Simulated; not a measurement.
# Na3Hg (element-swapped structure): how the settings move a relaxation

Aim: see which settings change the result for Na3Hg (element-swapped structure), by how much, and at what cost.

Computed with an electronic-structure code (reference: DFT PBEsol, plane waves, PAW, scalar-relativistic, no spin polarisation, unless a step's input says otherwise).

1 further run of the same task is left out (it didn't finish).

## 1. The system as given

It takes space group P6_3/mmc (No. 194, hexagonal). Conventional cell: a = 5.203 Å, b = 5.203 Å, c = 9.208 Å, α = 90.00°, β = 90.00°, γ = 120.00°. Around Hg (site symmetry -6m2) lie 11 Na at 3.00 to 3.37 Å. Na (site symmetry -6m2) has 3 Hg at 3.00 Å and 6 Na at 3.37 Å as nearest neighbours. Na (site symmetry 3m) has 4 Hg at 3.07 to 3.37 Å and 7 Na at 3.08 to 3.37 Å as nearest neighbours.

As a file:

```cif
data_structure
_symmetry_space_group_name_H-M 'P 1'
_symmetry_Int_Tables_number 1
_cell_length_a 5.2030
_cell_length_b 5.2030
_cell_length_c 9.2076
_cell_angle_alpha 90.000
_cell_angle_beta 90.000
_cell_angle_gamma 60.000
_cell_volume 215.87
loop_
_atom_site_label
_atom_site_type_symbol
_atom_site_fract_x
_atom_site_fract_y
_atom_site_fract_z
_atom_site_occupancy
Hg1 Hg 0.33330 0.33340 0.25000 1
Hg2 Hg 0.66660 0.66670 0.75000 1
Na1 Na 0.00000 0.00000 0.25000 1
Na2 Na 0.00000 0.00000 0.75000 1
Na3 Na 0.33330 0.33340 0.58300 1
Na4 Na 0.66660 0.66670 0.08300 1
Na5 Na 0.33330 0.33340 0.91700 1
Na6 Na 0.66670 0.66670 0.41700 1
```

## 2. The reference run

Contents of input.yaml:

```yaml
crystal:
  lattice:
    - [2.601503, 4.505931, 0.0]
    - [-2.601503, 4.505931, 0.0]
    - [0.0, 0.0, 9.207585]
  atoms:
    - { symbol: Hg, position: [0.3333, 0.3334, 0.25] }
    - { symbol: Hg, position: [0.6666, 0.6667, 0.75] }
    - { symbol: Na, position: [0.0, 0.0, 0.25] }
    - { symbol: Na, position: [0.0, 0.0, 0.75] }
    - { symbol: Na, position: [0.3333, 0.3334, 0.583] }
    - { symbol: Na, position: [0.6666, 0.6667, 0.083] }
    - { symbol: Na, position: [0.3333, 0.3334, 0.917] }
    - { symbol: Na, position: [0.6667, 0.6667, 0.417] }
  symmetry: { tolerance: 0.0003 }
kpoints:
  mp_grid: { grid: [4, 4, 2], shift: [0, 0, 0] }
magnetization:
  spin_polarized: false
scf:
  occupations: { method: fermi_dirac }
hamiltonian:
  pseudopotentials: { kind: paw }
  xc: pbesol
basis:
  ecutwfc: 420
output:
  forces: true
  stress: true
  eigenvalues: true
relax:
  max_steps: 40
  cell: {}
```

On the command line:

```
$ dft run input.yaml --threads 1 --pin off --max-ram 2560MiB --backend cpu --events-out ev --progress --plain --runs-dir out
```

## 3. Variant: spin_polarized left out

Changes to input.yaml since step 2:

```diff
@@ -17,4 +17,2 @@
   mp_grid: { grid: [4, 4, 2], shift: [0, 0, 0] }
-magnetization:
-  spin_polarized: false
 scf:
```

## 4. Variant: symmetry.detect false, scf.algorithm direct_min, ecutwfc 400 eV, tolerance left out

Changes to input.yaml since step 2:

```diff
@@ -14,3 +14,3 @@
     - { symbol: Na, position: [0.6667, 0.6667, 0.417] }
-  symmetry: { tolerance: 0.0003 }
+  symmetry: { detect: false }
 kpoints:
@@ -21,2 +21,3 @@
   occupations: { method: fermi_dirac }
+  algorithm: direct_min
 hamiltonian:
@@ -25,3 +26,3 @@
 basis:
-  ecutwfc: 420
+  ecutwfc: "400 eV"
 output:
```

## 5. Changing settings: occupations.method tetrahedron, chi_scale 0.3

Changes to input.yaml since step 2:

```diff
@@ -20,3 +20,4 @@
 scf:
-  occupations: { method: fermi_dirac }
+  occupations: { method: tetrahedron }
+  initial_density: { chi_scale: 0.3 }
 hamiltonian:
```

Before running it: what results should come out? Wanted: for each run, ending; energy change; pressure; gap; force.

The runs gave:

```csv
run,ending,energy change,pressure (GPa),gap (eV),force (eV/Å),cycles,time
reference,converged,0,0.0,0.00,0.01,41,17 s
1: spin_polarized left out,converged,0.0 meV/atom,0.0,0.00,0.01,41,17 s
"2: symmetry.detect false, scf.algorithm direct_min, ecutwfc 400 eV, tolerance left out",converged,+0.1 meV/atom,0.0,0.00,0.00,37,3.1 min
"3: occupations.method tetrahedron, chi_scale 0.3",converged,+0.3 meV/atom (σ→0),0.0,0.00,0.00,57,16 s
```

What this shows: Run 2 ran under the cutoff that the potentials recommend, as the log warns, so basis error is mixed into its values.

The reference is no final answer either: its mesh is coarse for a cell with so small a gap or none.

Timing: 5 timed runs behind this (inputs of 8 atoms; 1 unconverged or failed) lasted 1.2 s to 3.1 min of wall time each (median 17 s), on one thread (processor not recorded). The program was a development build.
